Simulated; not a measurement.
# Ti4Ga: a trial structure relaxed

Where does this trial cell of Ti4Ga go when cell and atoms are let free?

Program: an electronic-structure code. Level of theory: DFT PBE, scalar-relativistic, plane waves, PAW. These are calculated values, not measurements.

### 1 The system as given

Symmetry: P6/mmm, No. 191, hexagonal system. Conventional cell: a = 6.023 Å, b = 6.023 Å, c = 4.313 Å, α = 90.00°, β = 90.00°, γ = 120.00°. Ti (site symmetry mmm) has 6 Ti at 3.01 Å as nearest neighbours. Ti (site symmetry 6/mmm) has 2 Ga at 2.16 Å as nearest neighbours. Ga (site symmetry 6/mmm) has 2 Ti at 2.16 Å as nearest neighbours.

Coordinates:

```cif
data_structure
_symmetry_space_group_name_H-M 'P6/mmm'
_symmetry_Int_Tables_number 191
_cell_length_a 6.0233
_cell_length_b 6.0233
_cell_length_c 4.3127
_cell_angle_alpha 90.000
_cell_angle_beta 90.000
_cell_angle_gamma 120.000
_cell_volume 135.50
loop_
_atom_site_label
_atom_site_type_symbol
_atom_site_symmetry_multiplicity
_atom_site_Wyckoff_symbol
_atom_site_fract_x
_atom_site_fract_y
_atom_site_fract_z
_atom_site_occupancy
Ti1 Ti 3 g 0.50000 0.00000 0.50000 1
Ti2 Ti 1 b 0.00000 0.00000 0.50000 1
Ga1 Ga 1 a 0.00000 0.00000 0.00000 1
```

A structure generator made this guess: random cell by space group and Wyckoff sites (P6/mmm, No. 191). The dimensions are guesses.

### 2 A first look at the guess

input.yaml

```yaml
crystal:
  lattice:
    - [6.02332764, 0.0, 0.0]
    - [-3.01166382, 5.21635475, 0.0]
    - [0.0, 0.0, 4.31266183]
  atoms:
    - { symbol: Ti, position: [0.5, 0.0, 0.5] }
    - { symbol: Ti, position: [0.0, 0.5, 0.5] }
    - { symbol: Ti, position: [0.5, 0.5, 0.5] }
    - { symbol: Ti, position: [0.0, 0.0, 0.5] }
    - { symbol: Ga, position: [0.0, 0.0, 0.0] }
basis:
  ecutwfc: 420
kpoints:
  mp_grid: { grid: [3, 3, 4] }
hamiltonian:
  xc: pbe
scf:
  occupations: { method: gaussian, width: 0.1 }
  lower_state_search: "off"
output:
  forces: true
  stress: true
  eigenvalues: true
```

Command:

```console
> dft run input.yaml --threads 1 --pin off --max-ram 2560MiB --backend cpu --events-out ev --progress --plain --runs-dir out
```

Log, cut to the lines that bear on the results:

```text
[...]
SCF converged after 9 iterations
Free energy (F): -13774.390122 eV
[...]
E sigma→0 (E₀):  -13774.358444 eV
Entropy (-TS):   -0.063356 eV (-12.671 meV/atom)
Fermi energy:    7.022299 eV
[...]
--- Forces (eV/Å), atoms counted from 1 ---
  atom   1  Ti     0.00000000    -0.00000000     0.00000000
  atom   2  Ti    -0.00000000    -0.00000000     0.00000000
  atom   3  Ti     0.00000000     0.00000000     0.00000000
  atom   4  Ti     0.00000000    -0.00000000     0.00000000
  atom   5  Ga     0.00000000     0.00000000     0.00000000
[...]
--- Stress (GPa, compression-positive) ---
      -13.982219      -0.000000       0.000000
       -0.000000     -13.982219      -0.000000
        0.000000      -0.000000      17.691135
  P = ⅓ Tr σ = -3.4244 GPa (-34.244 kbar)
--- Band table (eV; the first three rows and the last of 9) ---
[...]
```

Wall time 4.6 s (1 thread of Intel Xeon at 2.70GHz, shared host); peak memory 0.41 GiB.

The probe gives pressure -3.4 GPa, largest force 0.00 eV/Å, gap on this mesh none (metal). A cheap, loose relaxation comes first.

### 3 Coarse relaxation

input.yaml: that of step 2 with these lines changed.

```diff
@@ -24 +24,6 @@
   eigenvalues: true
+relax:
+  adjacent_minimum: "off"
+  f_tol: 0.04
+  max_steps: 70
+  cell: { stress_tol: 0.4 }
```

Command:

```console
> dft run input.yaml --threads 1 --pin off --max-ram 2560MiB --backend cpu --events-out ev --progress --plain --runs-dir out
```

Log:

```text
Warning: RAYON_NUM_THREADS=1 ignored (pool sized by the plan → 1); use --threads N
Engine: dft, x86_64-unknown-linux-gnu
Pseudopotentials: kind: paw
Pseudopotential: Ti, paw, valence charge 12, recommended cutoff 420 eV (normal), Ti.paw
Pseudopotential: Ga, paw, valence charge 13, recommended cutoff 420 eV (normal), Ga.paw
Functional definition: PBE
  parameter kappa = 0.804
  parameter beta = 0.06672455060314922
  exchange = pbe_x(kappa = kappa, mu = beta*pi^2/3)
  correlation = pbe_c(beta = beta)
Crystal: 5 atoms, lattice volume = 135.503 Å³
Basis set: ecut = 420 eV, 2661 PW (Γ), exchange–correlation on 90×90×60 points (8 copies of the dense FFT grid, shifted against one another)
Bands: 37, of which v1, the nominal top of the filled ones, is band 31 counted from 1 (30 counted from 0)
Symmetry: 24 space group operations
Space group: P6/mmm (ITA 191), of the structure as read, at distance tolerance 5.1e-5 Å
k-points: 9 of 36
Non-local potential: Ti, projectors of the file, l = 0: 3, l = 1: 2, l = 2: 3, l = 3: 1
Non-local potential: Ga, projectors of the file, l = 0: 2, l = 1: 2, l = 2: 3, l = 3: 1
PAW form: soft (Blöchl's): semilocal exchange-correlation on the pseudo side does not see the compensation charge
PAW one-centre angular grid: Ti, 590 points (default); XC on 64 Gauss nodes
PAW one-centre angular grid: Ga, 590 points (default); XC on 64 Gauss nodes
Initial density: superposition of atomic densities (neutral atoms: chi_scale 0, normalization atom), corrected by the library's trained network
Initial wavefunctions: pseudopotential atomic-orbital guess
Functional: x = pbe(κ = 0.804, μ = 0.2195149727645171), c = pbe(β = 0.06672455060314922)
SCF iter   1: F=—  HF=-13774.433623 eV  |F-HF|=—  |Δ(HF+E_count)|=         —  Δρ=1.29e-2  dr2=4.79e-1  ethr=1.77e-3  ⟨swp⟩=6.4  Hψ=1340  notcnv=0
preconditioner: auto → Kerker (q_TF=auto, 2.388 Å⁻¹)  [metal: Δε(μ)=0.015 eV  Ē_g=6.704 eV  σ=0.100 eV  W_gap=0.08  n_scr=26 (ndim 8)  ℏωp=17.2 eV  f_vac=0.000  D(μ)=10.33/eV (n_scr^D=124)]
SCF iter   2: F=—  HF=-13774.398412 eV  |F-HF|=—  |Δ(HF+E_count)|=   3.52e-2  Δρ=4.65e-3  dr2=5.43e-2  ethr=7.86e-4  ⟨swp⟩=2.2  Hψ=431  notcnv=0  defer=2
SCF iter   3: F=—  HF=-13774.392016 eV  |F-HF|=—  |Δ(HF+E_count)|=   6.40e-3  Δρ=2.10e-3  dr2=1.16e-2  ethr=8.90e-5  ⟨swp⟩=2.0  Hψ=384  notcnv=0  defer=2
SCF iter   4: F=—  HF=-13774.391435 eV  |F-HF|=—  |Δ(HF+E_count)|=   5.81e-4  Δρ=1.32e-3  dr2=3.50e-3  ethr=1.90e-5  ⟨swp⟩=2.0  Hψ=452  notcnv=0  defer=2
SCF iter   5: F=—  HF=-13774.390146 eV  |F-HF|=—  |Δ(HF+E_count)|=   1.29e-3  Δρ=4.64e-4  dr2=6.31e-4  ethr=5.73e-6  ⟨swp⟩=2.0  Hψ=425  notcnv=0  defer=2
SCF iter   6: F=—  HF=-13774.390111 eV  |F-HF|=—  |Δ(HF+E_count)|=   3.46e-5  Δρ=2.65e-4  dr2=1.10e-4  ethr=1.04e-6  ⟨swp⟩=2.0  Hψ=460  notcnv=0  defer=2
SCF iter   7: F=—  HF=-13774.390140 eV  |F-HF|=—  |Δ(HF+E_count)|=   2.85e-5  Δρ=8.19e-5  dr2=1.38e-5  ethr=1.80e-7  ⟨swp⟩=2.0  Hψ=459  notcnv=0  defer=2
SCF iter   8: F=—  HF=-13774.390121 eV  |F-HF|=—  |Δ(HF+E_count)|=   1.84e-5  Δρ=2.49e-5  dr2=1.04e-6  ethr=2.26e-8  ⟨swp⟩=2.0  Hψ=412  notcnv=0  defer=4
SCF iter   9: F=-13774.390122 eV  HF=-13774.390122 eV  |F-HF|=7.88e-9  |Δ(HF+E_count)|=   2.39e-7  Δρ=5.28e-6  dr2=4.78e-8  ethr=1.64e-10  ⟨swp⟩=6.0  Hψ=1476  notcnv=0
SCF 1 converged in 9 iterations: F = -13774.390122 eV  dr2 = 4.78e-8
relax step   1: F+E_penalty+E_count = -13774.39012163 eV  Δ(F+E_penalty+E_count) = +0.000e0 eV  max|allowed force component| = 9.687e-29 eV/Å  Δτ_max = 0.0000 Å  P = -3.424 GPa  Ω = 135.503 Å³  (9 SCF iters, dr2 threshold 1.00e-7 eV, accepted)
Crystal: 5 atoms, lattice volume = 127.833 Å³
Basis set: ecut = 420 eV, 2547 PW (Γ), exchange–correlation on 90×90×60 points (8 copies of the dense FFT grid, shifted against one another)
Initial density: handed on by an earlier stage of this run
Initial wavefunctions: those handed on with the density
iter 1 solved again at ethr=6.01e-4 eV; its pass at ethr=3.10e-3 eV (dr2=3.66e-1 eV) is discarded
SCF iter   1: F=—  HF=-13775.972269 eV  |F-HF|=—  |Δ(HF+E_count)|=         —  Δρ=1.10e-2  dr2=3.69e-1  ethr=6.01e-4  ⟨swp⟩=1.0  Hψ=2089  notcnv=0
preconditioner: auto → Kerker (q_TF=auto, 2.412 Å⁻¹)  [metal: Δε(μ)=0.033 eV  Ē_g=6.584 eV  σ=0.100 eV  W_gap=0.18  n_scr=26 (ndim 8)  ℏωp=17.7 eV  f_vac=0.002  D(μ)=9.36/eV (n_scr^D=118)]
SCF iter   2: F=—  HF=-13775.932365 eV  |F-HF|=—  |Δ(HF+E_count)|=   3.99e-2  Δρ=5.23e-3  dr2=9.12e-2  ethr=6.01e-4  ⟨swp⟩=1.3  Hψ=342  notcnv=0
SCF iter   3: F=—  HF=-13775.916098 eV  |F-HF|=—  |Δ(HF+E_count)|=   1.63e-2  Δρ=1.96e-3  dr2=1.48e-2  ethr=1.49e-4  ⟨swp⟩=2.0  Hψ=437  notcnv=0
SCF iter   4: F=—  HF=-13775.913588 eV  |F-HF|=—  |Δ(HF+E_count)|=   2.51e-3  Δρ=1.20e-3  dr2=3.10e-3  ethr=2.42e-5  ⟨swp⟩=2.0  Hψ=507  notcnv=0
SCF iter   5: F=—  HF=-13775.912253 eV  |F-HF|=—  |Δ(HF+E_count)|=   1.33e-3  Δρ=5.75e-4  dr2=8.83e-4  ethr=5.08e-6  ⟨swp⟩=2.1  Hψ=417  notcnv=0
SCF iter   6: F=—  HF=-13775.912300 eV  |F-HF|=—  |Δ(HF+E_count)|=   4.70e-5  Δρ=1.64e-4  dr2=6.34e-5  ethr=1.45e-6  ⟨swp⟩=2.0  Hψ=400  notcnv=0
SCF iter   7: F=—  HF=-13775.912504 eV  |F-HF|=—  |Δ(HF+E_count)|=   2.03e-4  Δρ=5.43e-5  dr2=4.45e-6  ethr=1.04e-7  ⟨swp⟩=2.0  Hψ=547  notcnv=0
SCF iter   8: F=-13775.912506 eV  HF=-13775.912506 eV  |F-HF|=3.76e-8  |Δ(HF+E_count)|=   2.17e-6  Δρ=1.48e-5  dr2=2.83e-7  ethr=8.20e-10  ⟨swp⟩=6.8  Hψ=1836  notcnv=0
SCF 2 converged in 8 iterations: F = -13775.912506 eV  dr2 = 2.83e-7
relax step   2: F+E_penalty+E_count = -13775.91250596 eV  Δ(F+E_penalty+E_count) = -1.522e0 eV  max|allowed force component| = 7.179e-30 eV/Å  Δτ_max = 0.0000 Å  P = -2.459 GPa  Ω = 127.833 Å³  energy of the carried Pulay correction = +5.818e-4 eV  (8 SCF iters, dr2 threshold 5.00e-7 eV, accepted)
Crystal: 5 atoms, lattice volume = 119.781 Å³
Basis set: ecut = 420 eV, 2313 PW (Γ), exchange–correlation on 90×90×60 points (8 copies of the dense FFT grid, shifted against one another)
iter 1 solved again at ethr=9.05e-4 eV; its pass at ethr=3.10e-3 eV (dr2=5.52e-1 eV) is discarded
SCF iter   1: F=—  HF=-13776.907108 eV  |F-HF|=—  |Δ(HF+E_count)|=         —  Δρ=1.39e-2  dr2=5.53e-1  ethr=9.05e-4  ⟨swp⟩=1.9  Hψ=2143  notcnv=0
preconditioner: auto → LDOS  [metal: Δε(μ)=0.074 eV  Ē_g=6.705 eV  σ=0.100 eV  W_gap=0.39  n_scr=26 (ndim 8)  ℏωp=18.3 eV  f_vac=0.028  D(μ)=6.45/eV (n_scr^D=70)  β→1.0]
SCF iter   2: F=—  HF=-13776.795546 eV  |F-HF|=—  |Δ(HF+E_count)|=   1.12e-1  Δρ=6.79e-3  dr2=3.55e-2  ethr=9.05e-4  ⟨swp⟩=2.9  Hψ=531  notcnv=0
SCF iter   3: F=—  HF=-13776.790654 eV  |F-HF|=—  |Δ(HF+E_count)|=   4.89e-3  Δρ=3.43e-3  dr2=1.05e-2  ethr=5.82e-5  ⟨swp⟩=2.2  Hψ=722  notcnv=0  defer=8
SCF iter   4: F=—  HF=-13776.787140 eV  |F-HF|=—  |Δ(HF+E_count)|=   3.51e-3  Δρ=8.46e-4  dr2=9.90e-4  ethr=1.73e-5  ⟨swp⟩=2.0  Hψ=566  notcnv=0  defer=8
SCF iter   5: F=—  HF=-13776.786970 eV  |F-HF|=—  |Δ(HF+E_count)|=   1.70e-4  Δρ=2.54e-4  dr2=1.05e-4  ethr=1.62e-6  ⟨swp⟩=2.2  Hψ=581  notcnv=0  defer=8
SCF iter   6: F=—  HF=-13776.787323 eV  |F-HF|=—  |Δ(HF+E_count)|=   3.54e-4  Δρ=1.08e-4  dr2=2.20e-5  ethr=1.73e-7  ⟨swp⟩=3.0  Hψ=491  notcnv=0  defer=8
SCF iter   7: F=—  HF=-13776.787324 eV  |F-HF|=—  |Δ(HF+E_count)|=   8.28e-7  Δρ=4.53e-5  dr2=3.68e-6  ethr=3.60e-8  ⟨swp⟩=2.0  Hψ=507  notcnv=0  defer=8
SCF iter   8: F=-13776.787325 eV  HF=-13776.787325 eV  |F-HF|=7.47e-8  |Δ(HF+E_count)|=   7.11e-7  Δρ=8.84e-6  dr2=1.51e-7  ethr=8.20e-10  ⟨swp⟩=8.3  Hψ=1913  notcnv=0
SCF 3 converged in 8 iterations: F = -13776.787325 eV  dr2 = 1.51e-7
relax step   3: F+E_penalty+E_count = -13776.78732493 eV  Δ(F+E_penalty+E_count) = -8.748e-1 eV  max|allowed force component| = 3.881e-29 eV/Å  Δτ_max = 0.0000 Å  P = +0.310 GPa  Ω = 119.781 Å³  energy of the carried Pulay correction = +1.244e-3 eV  (8 SCF iters, dr2 threshold 5.00e-7 eV, accepted)
[... 12 lines left out ...]
relax step   4: F+E_penalty+E_count = -13776.98953145 eV  Δ(F+E_penalty+E_count) = -2.022e-1 eV  max|allowed force component| = 1.153e-28 eV/Å  Δτ_max = 0.0000 Å  P = +1.090 GPa  Ω = 118.724 Å³  energy of the carried Pulay correction = +1.257e-3 eV  (7 SCF iters, dr2 threshold 5.00e-7 eV, accepted)
[... 13 lines left out ...]
relax step   5: F+E_penalty+E_count = -13777.00417120 eV  Δ(F+E_penalty+E_count) = -1.464e-2 eV  max|allowed force component| = 4.628e-30 eV/Å  Δτ_max = 0.0000 Å  P = -0.450 GPa  Ω = 122.347 Å³  energy of the carried Pulay correction = +8.727e-4 eV  (8 SCF iters, dr2 threshold 5.00e-7 eV, accepted)
[... 10 lines left out ...]
relax step   6: F+E_penalty+E_count = -13777.00647754 eV  Δ(F+E_penalty+E_count) = -2.306e-3 eV  max|allowed force component| = 7.152e-30 eV/Å  Δτ_max = 0.0000 Å  P = -0.062 GPa  Ω = 121.538 Å³  energy of the carried Pulay correction = +9.464e-4 eV  (6 SCF iters, dr2 threshold 5.00e-7 eV, accepted)
[... 12 lines left out ...]
relax step   7: F+E_penalty+E_count = -13777.01930900 eV  Δ(F+E_penalty+E_count) = -1.283e-2 eV  max|allowed force component| = 9.177e-30 eV/Å  Δτ_max = 0.0000 Å  P = +0.194 GPa  Ω = 121.538 Å³  stress off target by 7.69e-1 GPa  SCF on the basis re-selected at this cell (its energy is not comparable with the rows above)  (7 SCF iters)
[... 11 lines left out ...]
relax step   8: F+E_penalty+E_count = -13777.02284133 eV  Δ(F+E_penalty+E_count) = -3.532e-3 eV  max|allowed force component| = 1.693e-29 eV/Å  Δτ_max = 0.0000 Å  P = -0.047 GPa  Ω = 122.425 Å³  energy of the carried Pulay correction = -9.209e-5 eV  (6 SCF iters, dr2 threshold 5.00e-7 eV, accepted)
iter 1 solved again at ethr=3.87e-7 eV; its pass at ethr=3.10e-3 eV (dr2=2.36e-4 eV) is discarded
SCF iter   1: F=—  HF=-13777.022552 eV  |F-HF|=—  |Δ(HF+E_count)|=         —  Δρ=1.16e-4  dr2=5.87e-7  ethr=3.87e-7  ⟨swp⟩=4.9  Hψ=2203  notcnv=0
preconditioner: auto → LDOS  [metal: Δε(μ)=0.055 eV  Ē_g=7.073 eV  σ=0.100 eV  W_gap=0.29  n_scr=26 (ndim 8)  ℏωp=18.1 eV  f_vac=0.081  D(μ)=8.18/eV (n_scr^D=82)  β→1.0]
SCF iter   2: F=—  HF=-13777.022910 eV  |F-HF|=—  |Δ(HF+E_count)|=   3.57e-4  Δρ=7.23e-6  dr2=8.23e-8  ethr=9.63e-10  ⟨swp⟩=2.9  Hψ=506  notcnv=0
SCF iter   3: F=—  HF=-13777.022910 eV  |F-HF|=—  |Δ(HF+E_count)|=   1.74e-9  Δρ=4.91e-6  dr2=3.28e-8  ethr=1.35e-10  ⟨swp⟩=2.0  Hψ=470  notcnv=0
SCF iter   4: F=—  HF=-13777.022910 eV  |F-HF|=—  |Δ(HF+E_count)|=   2.26e-8  Δρ=2.03e-6  dr2=4.89e-9  ethr=5.38e-11  ⟨swp⟩=2.0  Hψ=461  notcnv=0
SCF iter   5: F=-13777.022910 eV  HF=-13777.022910 eV  |F-HF|=6.73e-8  |Δ(HF+E_count)|=   5.51e-8  Δρ=1.82e-6  dr2=1.21e-9  ethr=5.25e-12  ⟨swp⟩=5.0  Hψ=1091  notcnv=0
SCF 9 converged in 5 iterations: F = -13777.022910 eV  dr2 = 1.21e-9
relax step   9: F+E_penalty+E_count = -13777.02290974 eV  Δ(F+E_penalty+E_count) = -6.841e-5 eV  max|allowed force component| = 2.177e-29 eV/Å  Δτ_max = 0.0000 Å  P = -0.047 GPa  Ω = 122.425 Å³  stress off target by 8.44e-2 GPa  SCF on the basis re-selected at this cell (its energy is not comparable with the rows above)  (5 SCF iters)
basis re-selected at this cell: Δ(F+E_penalty+E_count) = -6.841e-5 eV, ΔP = +0.000 GPa vs the last step (what re-selecting the basis moved, of the pressure what is left beyond the Pulay correction that the steps carried, after the strain that the cell walked since its last selection, with what the two solves' SCF thresholds leave and, on support functions, any second-order correction that the steps lacked; it is no measure of the basis error at this ecutwfc). This SCF's stress stands 8.44e-2 GPa from its target on what of the cell is left free (relax.cell.stress_tol is 4.00e-1 GPa) and its largest allowed force component is 2.18e-29 eV/Å (relax.f_tol is 4.00e-2 eV/Å): within both
SCF converged after 5 iterations
Free energy (F): -13777.022910 eV
Harris-Foulkes:  -13777.022910 eV  (|F-HF|=6.73e-8)
Internal energy: -13776.982015 eV  (E = F + TS)
E sigma→0 (E₀):  -13777.002462 eV
Entropy (-TS):   -0.040895 eV (-8.179 meV/atom)
Fermi energy:    7.965416 eV
--- Per-component energies (eV) ---
  E_band       = -928.202658
  E_kinetic    = 1211.128293
  E_local      = -7353.126361  (includes V_loc(G=0)·N_el)
  E_nonlocal   = 463.028063
  E_hartree    = 3195.630532
  E_xc         = -456.456314
  E_vxc        = -542.178643  (∫ρ·V_xc dr)
  E_paw        = -6181.342681  (= ΣΔE_a)
  E_vpaw       = -1098.316693  (= ΣTr[D̂ρ^β])
  E_aug_tail   = 0.000359  (compensation charges beyond the density's cutoff)
  E_ewald      = -4655.843906
  E_smearing   = -0.040895  (= −TS)
  E_closure    = -0.000000  (closes the sum)
  Σ components = -13777.022910   (vs F -13777.022910, Δ=0.00e0)
--- Forces (eV/Å), atoms counted from 1 ---
  atom   1  Ti     0.00000000    -0.00000000     0.00000000
  atom   2  Ti    -0.00000000     0.00000000     0.00000000
  atom   3  Ti     0.00000000     0.00000000     0.00000000
  atom   4  Ti     0.00000000     0.00000000     0.00000000
  atom   5  Ga    -0.00000000     0.00000000     0.00000000
  max |Σ_I F_I| component: 2.00e-29 eV/Å
--- Stress (GPa, compression-positive) ---
       -0.084417       0.000000       0.000000
        0.000000      -0.084417      -0.000000
        0.000000      -0.000000       0.026675
  P = ⅓ Tr σ = -0.0474 GPa (-0.474 kbar)
--- Band table (eV; the first three rows and the last of 9) ---
  k-point 0: bands = ["-48.7406", "-48.5481", "-48.5481", "-47.9712", "-25.4523", "-25.3868", "-25.3868", "-25.1671", "-25.0162", "-25.0162", "-24.6140", "-24.4372", "-24.4372", "-24.2035", "-24.1033", "-24.1033", "-6.3950", "-6.3729", "-6.3729", "-6.3458", "-6.3458", "1.5183", "4.8973", "5.7873", "5.7873", "5.8793", "6.9594", "6.9594", "6.9949", "7.8021", "8.2413", "8.7877", "8.7877", "9.1742", "9.1742", "9.5689", "9.5689"]
  k-point 1: bands = ["-48.7406", "-48.5481", "-48.5481", "-47.9711", "-25.4522", "-25.3868", "-25.3868", "-25.1674", "-25.0164", "-25.0164", "-24.6140", "-24.4372", "-24.4372", "-24.2064", "-24.1033", "-24.1033", "-6.3739", "-6.3728", "-6.3728", "-6.3427", "-6.3427", "1.8992", "4.4702", "5.7603", "5.8005", "5.8005", "6.5625", "6.5625", "6.9041", "7.2985", "8.5493", "9.1746", "9.1746", "9.6493", "9.6493", "9.7705", "9.7705"]
  k-point 2: bands = ["-48.7406", "-48.5481", "-48.5481", "-47.9710", "-25.4522", "-25.3868", "-25.3868", "-25.1677", "-25.0165", "-25.0165", "-24.6140", "-24.4372", "-24.4372", "-24.2093", "-24.1034", "-24.1034", "-6.3726", "-6.3726", "-6.3527", "-6.3397", "-6.3397", "2.6361", "3.5532", "5.7108", "5.8136", "5.8136", "6.2959", "6.2959", "6.8209", "7.0491", "9.1749", "9.1749", "9.2515", "10.0276", "10.0276", "10.0409", "10.4404"]
  k-point 8: bands = ["-48.6384", "-48.6384", "-48.5531", "-47.9815", "-25.0889", "-25.0889", "-25.0845", "-25.0845", "-25.0393", "-25.0191", "-24.8633", "-24.8633", "-24.5034", "-24.2819", "-24.2819", "-24.2154", "-6.3722", "-6.3722", "-6.3522", "-6.3405", "-6.3405", "2.9061", "5.6010", "6.3663", "6.3663", "6.4552", "6.4552", "7.7079", "7.7836", "7.7836", "7.9681", "8.0103", "8.0103", "8.1409", "8.1409", "8.8503", "9.0834"]
--- Relaxed structure (7 steps of the walk, 7 accepted, 2 SCFs on fresh bases) ---
  F+E_penalty+E_count = -13777.02290974 eV   max|allowed force component| = 2.177e-29 eV/Å   (the final SCF, on the basis selected at the relaxed cell)
  cell:  # Å, volume = 122.4251 Å³
    - [5.2887297025895625, -4.2394446862239015e-33, 0.0]
    - [-2.6443648512947813, 4.5801742761918804, -8.117960009826415e-36]
    - [0.0, -6.711586528239847e-36, 5.054020344240253]
  atoms:
    - { symbol: Ti, position: [0.5, 2.214370174924993e-34, 0.5] }
    - { symbol: Ti, position: [-2.7755575615628914e-17, 0.49999999999999994, 0.5] }
    - { symbol: Ti, position: [0.5, 0.49999999999999994, 0.5] }
    - { symbol: Ti, position: [5.157351431174498e-34, 1.231733344264531e-34, 0.5] }
    - { symbol: Ga, position: [3.4249458217190816e-34, -7.382275524276931e-35, 1.608611746708759e-86] }
```

Wall time 52 s (1 thread of Intel Xeon at 2.70GHz, shared host); peak memory 0.44 GiB.

Relaxation path:

| step | energy from step 1 (eV/cell) | largest force component (eV/Å) | pressure (GPa) | volume (Å³) |
| --- | --- | --- | --- | --- |
| 1 | 0.0000 | 0.0000 | -3.42 | 135.50 |
| 2 | -1.5224 | 0.0000 | -2.46 | 127.83 |
| 3 | -2.3972 | 0.0000 | 0.31 | 119.78 |
| 4 | -2.5994 | 0.0000 | 1.09 | 118.72 |
| 5 | -2.6140 | 0.0000 | -0.45 | 122.35 |
| 6 | -2.6164 | 0.0000 | -0.06 | 121.54 |
| 7 | -2.6292 | 0.0000 | 0.19 | 121.54 |
| 8 | -2.6327 | 0.0000 | -0.05 | 122.43 |
| 9 | -2.6328 | 0.0000 | -0.05 | 122.43 |

Step 1 is the start. Steps 7, 9 each repeat the geometry before them on a plane-wave basis chosen anew, so the energy can jump there without any move.

|  | before | after | change |
| --- | --- | --- | --- |
| a (Å) | 6.023 | 5.289 | -12.2 % |
| b (Å) | 6.023 | 5.289 | -12.2 % |
| c (Å) | 4.313 | 5.054 | +17.2 % |
| volume (Å³/atom) | 27.10 | 24.49 | -9.7 % |
| shortest distance (Å) | 2.156 | 2.527 | +17.2 % |
| space group (0.01 Å) | P6/mmm | P6/mmm | same |

Forces and stress were held to the start's 24 operations: a distortion of lower symmetry was not tested.

(Continued in part 2 of 2.)
